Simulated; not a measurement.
**Hf2TiN3: properties of a relaxed candidate**

Aim: for this structure of Hf2TiN3, see whether it has a gap, which orbitals make up the states near it and how charge is shared, tighten the relaxation and compute its phonons.

Method: DFT PBE, scalar-relativistic, plane waves, PAW.

1 further run of the same task is left out (set aside as unsound or not needed). Runs told in other sessions of the task aren't counted.

### Step 1. The structure to begin with

Symmetry: I4/mmm, No. 139, tetragonal system. The conventional cell has a = 3.159 Å, b = 3.159 Å, c = 13.448 Å, α = 90.00°, β = 90.00°, γ = 90.00°. Around Hf (site symmetry 4mm) lie 6 N at 2.14 to 2.34 Å. Around Ti (site symmetry 4/mmm) lie 6 N at 2.23 to 2.24 Å. Around N (site symmetry 4mm) lie 5 Hf at 2.24 to 2.34 Å and 1 Ti at 2.24 Å. N (site symmetry 4/mmm) is surrounded by 2 Hf at 2.14 Å and 4 Ti at 2.23 Å.

Coordinates:

```
Hf Ti N
1.0
    -1.57948    1.57948    6.72400
     1.57948   -1.57948    6.72400
     1.57948    1.57948   -6.72400
Hf Ti N
2 1 3
Direct
  0.65944 0.65944 0.00000
  0.34056 0.34056 0.00000
  0.00000 0.00000 0.00000
  0.16687 0.16687 0.00000
  0.83313 0.83313 0.00000
  0.50000 0.50000 0.00000
```

The cell was relaxed beforehand at this level, from a generated guess; it needn't be the stable form of this composition. At a tolerance of 0.05 Å it has space group I4/mmm (No. 139); it has 11.18 Å³/atom, an uncorrected energy of -1.66 eV/atom over the elements.

### Step 2. Static run: bands, density of states and charges

The input, input.yaml:

```yaml
crystal:
  lattice:
    - [-1.5794848, 1.5794848, 6.7239951]
    - [1.5794848, -1.5794848, 6.7239951]
    - [1.5794848, 1.5794848, -6.7239951]
  atoms:
    - { symbol: Hf, position: [0.659442, 0.659442, 0.0] }
    - { symbol: Hf, position: [0.340558, 0.340558, 0.0] }
    - { symbol: Ti, position: [0.0, 0.0, 0.0] }
    - { symbol: "N", position: [0.166867, 0.166867, 0.0] }
    - { symbol: "N", position: [0.833133, 0.833133, 0.0] }
    - { symbol: "N", position: [0.5, 0.5, 0.0] }
basis:
  ecutwfc: 420
kpoints:
  mp_grid: { grid: [16, 16, 16] }
  band_path:
    path:
      - [[0.0, 0.0, 0.0], [0.0, 0.0, 0.5], [0.25, 0.25, 0.25], [0.0, 0.5, 0.0], [0.0, 0.0, 0.0], [0.5, 0.5, -0.5], [0.26379482, 0.73620518, -0.26379482]]
      - [[-0.26379482, 0.26379482, 0.26379482], [0.0, 0.0, 0.0]]
      - [[0.0, 0.0, 0.5], [-0.02758965, 0.02758965, 0.5]]
      - [[0.5, 0.5, -0.02758965], [0.5, 0.5, -0.5]]
    npoints: 14
hamiltonian:
  xc: pbe
scf:
  occupations: { method: gaussian, width: 0.1 }
  n_extra_bands: 15
output:
  forces: true
  stress: true
  eigenvalues: true
  populations: true
  dos: { projected: true, de: 0.02, nscf_kmesh: { grid: [20, 20, 20] } }
  bader: true
  write_density: true
  write_potential: true
  elf: true
  volumetric_format: npy
```

The run is started by

```bash
> dft run input.yaml --threads 4 --pin off --max-ram 8192MiB --backend cpu --events-out ev --progress --plain --runs-dir out
```

Standard output:

```text
Warning: RAYON_NUM_THREADS=4 ignored (pool sized by the plan → 4); use --threads N
basis.fft_grid_basis auto: the FFT boxes are laid along the combinations [[1, -1, 0], [0, 1, 0], [1, 0, 1]] of the cell's own vectors, 4.467, 7.085 and 3.159 Å long. The dense box has 30×48×24 points. Along the cell's own vectors, as sized, it would have 48×48×48, 3.20 times as many. Of the 16 symmetry operations that the crystal satisfies within crystal.symmetry.tolerance (time reversal apart; of a slab, those that keep its plane) the dense box along the cell's own vectors carries 16, and the one as laid loses 14 of those. basis.fft_grid_basis: typed keeps the cell's own vectors: state it where this run's energies or levels are differenced outside the engine with another run's, or held beside a run that keeps those vectors. Those combinations have planes normal to reciprocal vector 3, as the cell's own vectors have. Each planar average written beside output.write_density, output.write_potential has a row for each plane of the box: 24. The volumetric files lie along those combinations, not along the cell's own vectors: a cube or XSF file states them, and fields.json those of NumPy files.
scf.n_extra_bands = 15 over 40 filled bands (N_el = 79.0): the run solves 55 bands
Engine: dft, aarch64-unknown-linux-gnu
Pseudopotentials: kind: paw
Pseudopotential: Hf, paw, valence charge 26, recommended cutoff 420 eV (normal), Hf.paw
Pseudopotential: Ti, paw, valence charge 12, recommended cutoff 420 eV (normal), Ti.paw
Pseudopotential: N, paw, valence charge 5, recommended cutoff 420 eV (normal), N.paw
Functional definition: PBE
  parameter kappa = 0.804
  parameter beta = 0.06672455060314922
  exchange = pbe_x(kappa = kappa, mu = beta*pi^2/3)
  correlation = pbe_c(beta = beta)
Crystal: 6 atoms, lattice volume = 67.099 Å³
Basis set: ecut = 420 eV, 1299 PW (Γ), FFT grids on a1−a2, a2, a1+a3, exchange–correlation on 60×96×48 points (8 copies of the dense FFT grid, shifted against one another)
Bands: 55, of which v1, the nominal top of the filled ones, is band 40 counted from 1 (39 counted from 0)
Symmetry: 16 space group operations
Space group: I4/mmm (ITA 139), of the structure as read, at distance tolerance 4.1e-5 Å
k-points: 349 of 4096
Non-local potential: Hf, projectors of the file, l = 0: 3, l = 1: 2, l = 2: 2, l = 3: 3
Non-local potential: Ti, projectors of the file, l = 0: 3, l = 1: 2, l = 2: 3, l = 3: 1
Non-local potential: N, projectors of the file, l = 0: 2, l = 1: 2, l = 2: 1
PAW form: soft (Blöchl's): semilocal exchange-correlation on the pseudo side does not see the compensation charge
PAW one-centre angular grid: Hf, 590 points (default); XC on 64 Gauss nodes
PAW one-centre angular grid: Ti, 590 points (default); XC on 64 Gauss nodes
PAW one-centre angular grid: N, 110 points (default); XC on 64 Gauss nodes
Initial density: superposition of atomic densities (neutral atoms: chi_scale 0, normalization atom), corrected by the library's trained network
Initial wavefunctions: pseudopotential atomic-orbital guess
Functional: x = pbe(κ = 0.804, μ = 0.2195149727645171), c = pbe(β = 0.06672455060314922)
SCF iter   1: F=—  HF=-35104.424623 eV  |F-HF|=—  |Δ(HF+E_count)|=         —  Δρ=4.11e-3  dr2=1.25e-2  ethr=1.77e-3  ⟨swp⟩=4.8  Hψ=60171  notcnv=0  defer=379
preconditioner: auto → Kerker (q_TF=auto, 2.804 Å⁻¹)  [metal: Δε(μ)=0.011 eV  Ē_g=19.568 eV  σ=0.100 eV  W_gap=0.06  n_scr=22 (ndim 8)  ℏωp=38.7 eV  f_vac=0.000  D(μ)=2.03/eV (n_scr^D=12)]
SCF iter   2: F=—  HF=-35104.422747 eV  |F-HF|=—  |Δ(HF+E_count)|=   1.88e-3  Δρ=2.24e-3  dr2=4.32e-3  ethr=1.59e-5  ⟨swp⟩=2.0  Hψ=25642  notcnv=0  defer=613
SCF iter   3: F=—  HF=-35104.421820 eV  |F-HF|=—  |Δ(HF+E_count)|=   9.27e-4  Δρ=4.69e-4  dr2=1.84e-4  ethr=5.46e-6  ⟨swp⟩=2.0  Hψ=25930  notcnv=0  defer=613
SCF iter   4: F=—  HF=-35104.421768 eV  |F-HF|=—  |Δ(HF+E_count)|=   5.19e-5  Δρ=2.51e-4  dr2=7.26e-5  ethr=2.32e-7  ⟨swp⟩=2.5  Hψ=30720  notcnv=0  defer=613
SCF iter   5: F=—  HF=-35104.421724 eV  |F-HF|=—  |Δ(HF+E_count)|=   4.42e-5  Δρ=9.92e-5  dr2=7.40e-6  ethr=9.19e-8  ⟨swp⟩=2.0  Hψ=30224  notcnv=0  defer=613
SCF iter   6: F=—  HF=-35104.421924 eV  |F-HF|=—  |Δ(HF+E_count)|=   2.00e-4  Δρ=2.45e-5  dr2=5.94e-7  ethr=9.37e-9  ⟨swp⟩=2.0  Hψ=28620  notcnv=0  defer=613
SCF iter   7: F=-35104.421924 eV  HF=-35104.421924 eV  |F-HF|=6.96e-8  |Δ(HF+E_count)|=   8.76e-8  Δρ=6.20e-6  dr2=6.88e-8  ethr=1.27e-10  ⟨swp⟩=13.3  Hψ=138435  notcnv=0
SCF 1 converged in 7 iterations: F = -35104.421924 eV  dr2 = 6.88e-8
NSCF: frozen V_eff on 130 k-points
NSCF: frozen V_eff on 641 k-points
SCF converged after 7 iterations
Free energy (F): -35104.421924 eV
Harris-Foulkes:  -35104.421924 eV  (|F-HF|=6.96e-8)
Internal energy: -35104.411847 eV  (E = F + TS)
E sigma→0 (E₀):  -35104.416885 eV
Entropy (-TS):   -0.010077 eV (-1.679 meV/atom)
Fermi energy:    21.195802 eV
--- Per-component energies (eV) ---
  E_band       = 183.142099
  E_kinetic    = 1517.095407
  E_local      = -11165.656036  (includes V_loc(G=0)·N_el)
  E_nonlocal   = -2343.570009
  E_hartree    = 5223.560026
  E_xc         = -882.294324
  E_vxc        = -889.954231  (∫ρ·V_xc dr)
  E_paw        = -15284.537934  (= ΣΔE_a)
  E_vpaw       = 2618.103874  (= ΣTr[D̂ρ^β])
  E_aug_tail   = 0.000427  (compensation charges beyond the density's cutoff)
  E_ewald      = -12169.009404
  E_smearing   = -0.010077  (= −TS)
  E_closure    = 0.000000  (closes the sum)
  Σ components = -35104.421924   (vs F -35104.421924, Δ=0.00e0)
--- Forces (eV/Å), atoms counted from 1 ---
  atom   1  Hf     0.00000000    -0.00000000    -0.00346809
  atom   2  Hf     0.00000000    -0.00000000     0.00346809
  atom   3  Ti    -0.00000000     0.00000000    -0.00000000
  atom   4  N      0.00000000     0.00000000     0.00342160
  atom   5  N      0.00000000     0.00000000    -0.00342160
  atom   6  N     -0.00000000     0.00000000     0.00000000
  max |Σ_I F_I| component: 2.52e-18 eV/Å
--- Stress (GPa, compression-positive) ---
       -0.004758       0.000000       0.000000
        0.000000      -0.004758      -0.000000
        0.000000       0.000000       0.025071
  P = ⅓ Tr σ = 0.0052 GPa (0.052 kbar)
--- Band table (eV; the first three rows and the last of 349) ---
  k-point 0: bands = ["-41.4178", "-41.3913", "-36.5765", "-12.8440", "-12.8149", "-12.8149", "-10.4690", "-10.0866", "-10.0286", "-10.0286", "-9.9255", "-9.9255", "3.9947", "5.0456", "5.4981", "8.6548", "8.6548", "8.6594", "8.6774", "8.6774", "8.6809", "8.7086", "8.7148", "8.7228", "8.7228", "8.7382", "8.7415", "8.7432", "8.7432", "14.7773", "14.8176", "17.5959", "17.5959", "17.6775", "17.6775", "18.3222", "18.4422", "18.5416", "18.5855", "18.5855", "20.7808", "20.7808", "20.8078", "21.9045", "22.2731", "23.7882", "24.2343", "24.3348", "24.3348", "24.7893", "25.6300", "25.7151", "25.9258", "25.9258", "29.0566"]
  k-point 1: bands = ["-41.4154", "-41.3900", "-36.5752", "-12.8426", "-12.8238", "-12.8212", "-10.4598", "-10.1098", "-10.0471", "-10.0250", "-9.9520", "-9.9413", "4.1057", "5.1414", "5.5576", "8.6573", "8.6602", "8.6606", "8.6793", "8.6832", "8.6849", "8.7098", "8.7142", "8.7217", "8.7226", "8.7379", "8.7402", "8.7414", "8.7449", "14.7285", "14.7626", "17.1432", "17.1485", "17.2369", "17.2750", "17.8608", "18.3475", "18.3824", "19.0674", "19.1019", "20.6367", "21.0750", "21.1415", "22.1248", "22.4871", "24.0624", "24.2650", "24.2655", "24.7669", "25.1610", "25.8518", "25.8553", "26.0011", "26.0923", "29.0547"]
  k-point 2: bands = ["-41.4089", "-41.3863", "-36.5716", "-12.8478", "-12.8392", "-12.8385", "-10.4365", "-10.1615", "-10.0994", "-10.0266", "-10.0214", "-9.9860", "4.4017", "5.3869", "5.7130", "8.6640", "8.6654", "8.6775", "8.6845", "8.6899", "8.6983", "8.7121", "8.7131", "8.7183", "8.7278", "8.7349", "8.7365", "8.7390", "8.7524", "14.5715", "14.5958", "16.3935", "16.4592", "16.5820", "16.5821", "16.7463", "18.0247", "18.0597", "20.0887", "20.1224", "20.3723", "21.7179", "21.9279", "22.2952", "23.0247", "24.1044", "24.2274", "24.5527", "25.5229", "25.6626", "25.6800", "25.8168", "27.1481", "27.2020", "29.1562"]
  k-point 348: bands = ["-41.4174", "-41.3916", "-36.5765", "-12.8442", "-12.8150", "-12.8150", "-10.4170", "-10.1436", "-10.0260", "-10.0260", "-9.9281", "-9.9281", "4.4415", "4.7707", "5.2515", "8.6560", "8.6560", "8.6771", "8.6771", "8.6796", "8.6798", "8.6851", "8.7100", "8.7152", "8.7190", "8.7190", "8.7378", "8.7463", "8.7463", "15.2743", "15.8566", "16.2458", "17.6483", "17.6483", "17.7931", "17.7931", "17.8092", "18.1083", "18.1083", "19.5881", "20.0718", "21.7362", "21.7362", "21.9282", "23.0702", "23.6982", "23.6982", "24.0562", "24.3944", "24.9549", "25.6153", "25.6153", "25.6171", "27.6131", "27.6212"]
--- Löwdin populations: 6 sites ---
  site symbol       q [e]
     0     Hf     25.2579
     1     Hf     25.2579
     2     Ti     11.1480
     3      N      5.7136
     4      N      5.7136
     5      N      5.7305
  spilling = 0.002259 (of n_electrons = 79.000000)
--- Bader charges: 6 sites ---
  site symbol  charge [e]  shift [e]
     0     Hf      2.0332     0.0030
     1     Hf      2.0332     0.0030
     2     Ti      1.5816     0.0008
     3      N     -1.8928     0.0019
     4      N     -1.8927     0.0019
     5      N     -1.8625     0.0014
  estimated error of the sums over rays = 4.4e-4 e
```

It took 62 s on 4 threads of Arm Neoverse V2, shared host; peak memory 1.6 GiB.

By site:

```tsv
atom	Löwdin electrons	Bader charge (e)	Bader volume (Å³)
Hf1	25.26	+2.03	11.1
Hf2	25.26	+2.03	11.1
Ti3	11.15	+1.58	9.1
N4	5.71	-1.89	11.9
N5	5.71	-1.89	11.9
N6	5.73	-1.86	12.1
```

The Löwdin counts miss 0.18 of the 79 electrons, which the atomic orbitals do not span, so they are no charges.

From bands.tsv, the levels nearest the Fermi level at the path's corners, in eV from the Fermi level:

| point | band 37 | band 38 | band 39 | band 40 | band 41 | band 42 | band 43 | band 44 |
| --- | --- | --- | --- | --- | --- | --- | --- | --- |
| Γ | -2.75 | -2.65 | -2.61 | -2.61 | -0.41 | -0.41 | -0.39 | 0.71 |
| X | -3.44 | -3.42 | -3.23 | -1.11 | 0.19 | 1.92 | 2.03 | 2.27 |
| P | -4.14 | -3.94 | -2.13 | -2.13 | 1.27 | 1.27 | 1.92 | 2.14 |
| N | -5.20 | -4.89 | 0.93 | 0.96 | 1.42 | 2.20 | 2.82 | 3.01 |
| Γ | -2.75 | -2.65 | -2.61 | -2.61 | -0.41 | -0.41 | -0.39 | 0.71 |
| M | -3.39 | -3.09 | -3.09 | -1.61 | -1.12 | 0.54 | 0.54 | 0.73 |
| S | -5.19 | -5.08 | 0.98 | 1.02 | 1.37 | 2.44 | 2.68 | 2.95 |
| S0 | -5.19 | -5.08 | 0.98 | 1.02 | 1.37 | 2.44 | 2.68 | 2.95 |
| Γ | -2.75 | -2.65 | -2.61 | -2.61 | -0.41 | -0.41 | -0.39 | 0.71 |
| X | -3.44 | -3.42 | -3.23 | -1.11 | 0.19 | 1.92 | 2.03 | 2.27 |
| R | -3.69 | -3.51 | -2.94 | -1.10 | 0.20 | 1.91 | 2.06 | 2.27 |
| G | -3.69 | -3.51 | -2.94 | -1.10 | 0.20 | 1.91 | 2.06 | 2.27 |
| M | -3.39 | -3.09 | -3.09 | -1.61 | -1.12 | 0.54 | 0.54 | 0.73 |

Counts of states by energy window (eV from the Fermi level), total and by projection:

```
from  to  total  Hf 5d  Ti 3d  N 2p
  -8  -7   1.88   0.47   0.09  1.02
  -7  -6   2.77   0.53   0.13  1.70
  -6  -5   7.09   1.60   0.49  4.68
  -5  -4   4.57   0.71   0.57  3.11
  -4  -3   1.44   0.18   0.10  1.10
  -3  -2   0.37   0.14   0.09  0.13
  -2  -1   0.95   0.40   0.33  0.20
  -1   0   1.71   0.60   0.80  0.26
   0   1   3.01   0.78   1.73  0.39
   1   2   3.43   0.96   1.99  0.33
   2   3   5.22   2.20   1.95  0.71
   3   4   4.90   2.78   0.99  0.72
   4   5   3.55   2.31   0.29  0.49
   5   6   3.58   1.78   0.11  0.46
```

Below -8 eV lie 58 or so more states.

Axes a, b and c in the maps are those of this run's conventional cell (a, b, c = 3.159, 3.159, 13.448 Å).

Density in a lattice plane of the grid's cell (edges 3.16 and 13.45 Å, at 0.000 of the third edge), which holds Hf and Ti and N.

Ten even steps from '0' (0.11 e/Å³) to '9' (32.04 e/Å³):
```
000000
000000
100000
000000
000000
310001
930003
000000
000000
100000
000000
000000
930003
310001
000000
000000
100000
000000
000000
310001
```
Columns run along the first of these edges and rows up along the second, over one cell in 6 and 20 even steps from the bottom left corner. Atoms in the plane (fractional): Hf at (0.00, 0.66), Hf at (0.00, 0.34), Ti at (0.00, 0.00), N at (0.00, 0.17), N at (0.00, 0.83), N at (0.00, 0.50).

ELF in the same plane.

Ten even steps from '0' (0.00) to '9' (0.82):
```
541214
763236
396269
795259
221112
971217
992229
631213
984248
086168
984248
631213
992229
971217
221112
795259
396269
763236
541214
071117
```
Columns run along the first of these edges and rows up along the second, over one cell in 6 and 20 even steps from the bottom left corner. Atoms in the plane (fractional): Hf at (0.00, 0.66), Hf at (0.00, 0.34), Ti at (0.00, 0.00), N at (0.00, 0.17), N at (0.00, 0.83), N at (0.00, 0.50).

Both are smooth fields of the valence electrons: close to the nuclei they are not physical.

The highest ELF values outside the cores: 0.83 in the shell around N, 0.6 Å from N.

### Step 3. Changed: basis.precision f64, preconditioner kerker_dos, n_extra_bands 4, eigensolver.kind davidson

The input, input.yaml:

```yaml
crystal:
  lattice:
    - [-1.5794848, 1.5794848, 6.7239951]
    - [1.5794848, -1.5794848, 6.7239951]
    - [1.5794848, 1.5794848, -6.7239951]
  atoms:
    - { symbol: Hf, position: [0.659442, 0.659442, 0.0] }
    - { symbol: Hf, position: [0.340558, 0.340558, 0.0] }
    - { symbol: Ti, position: [0.0, 0.0, 0.0] }
    - { symbol: "N", position: [0.166867, 0.166867, 0.0] }
    - { symbol: "N", position: [0.833133, 0.833133, 0.0] }
    - { symbol: "N", position: [0.5, 0.5, 0.0] }
basis:
  ecutwfc: 420
  precision: f64
kpoints:
  mp_grid: { grid: [16, 16, 16] }
hamiltonian:
  xc: pbe
scf:
  occupations: { method: gaussian, width: 0.1 }
  mixing: { preconditioner: kerker_dos }
  n_extra_bands: 4
  eigensolver: { kind: davidson }
output:
  forces: true
  eigenvalues: true
  stress: true
```

The run is started by

```bash
> dft run input.yaml --threads 4 --pin off --max-ram 8192MiB --backend cpu --events-out ev --progress --plain --runs-dir out
```

Standard output, shortened:

```text
Warning: RAYON_NUM_THREADS=4 ignored (pool sized by the plan → 4); use --threads N
[...]
scf.n_extra_bands = 4 over 40 filled bands (N_el = 79.0): the run solves 44 bands
[...]
Pseudopotentials: kind: paw
Pseudopotential: Hf, paw, valence charge 26, recommended cutoff 420 eV (normal), Hf.paw
Pseudopotential: Ti, paw, valence charge 12, recommended cutoff 420 eV (normal), Ti.paw
Pseudopotential: N, paw, valence charge 5, recommended cutoff 420 eV (normal), N.paw
[...]
  atom   3  Ti     0.00000000     0.00000000    -0.00000000
  atom   4  N      0.00000000     0.00000000     0.00342293
  atom   5  N     -0.00000000    -0.00000000    -0.00342293
  atom   6  N      0.00000000    -0.00000000     0.00000000
[...]
--- Stress (GPa, compression-positive) ---
       -0.004649       0.000000       0.000000
        0.000000      -0.004649       0.000000
       -0.000000      -0.000000       0.025032
  P = ⅓ Tr σ = 0.0052 GPa (0.052 kbar)
--- Band table (eV; the first three rows and the last of 349) ---
[...]
```

Run time: 25 s. Hardware: 4 threads of Arm Neoverse V2, shared host; peak memory 0.82 GiB.

```tsv
run	ending	energy change	pressure (GPa)	gap (eV)	force (eV/Å)	cycles	time
step 2	converged	0	0.0	0.00	0.00	7	62 s
variant	converged	0.0 meV/atom	0.0	0.00	0.00	9	25 s
```

With the changed arithmetic precision, mixing, band count and solver the energy agrees within 0.5 meV/atom.

[end of part 1 of 3]
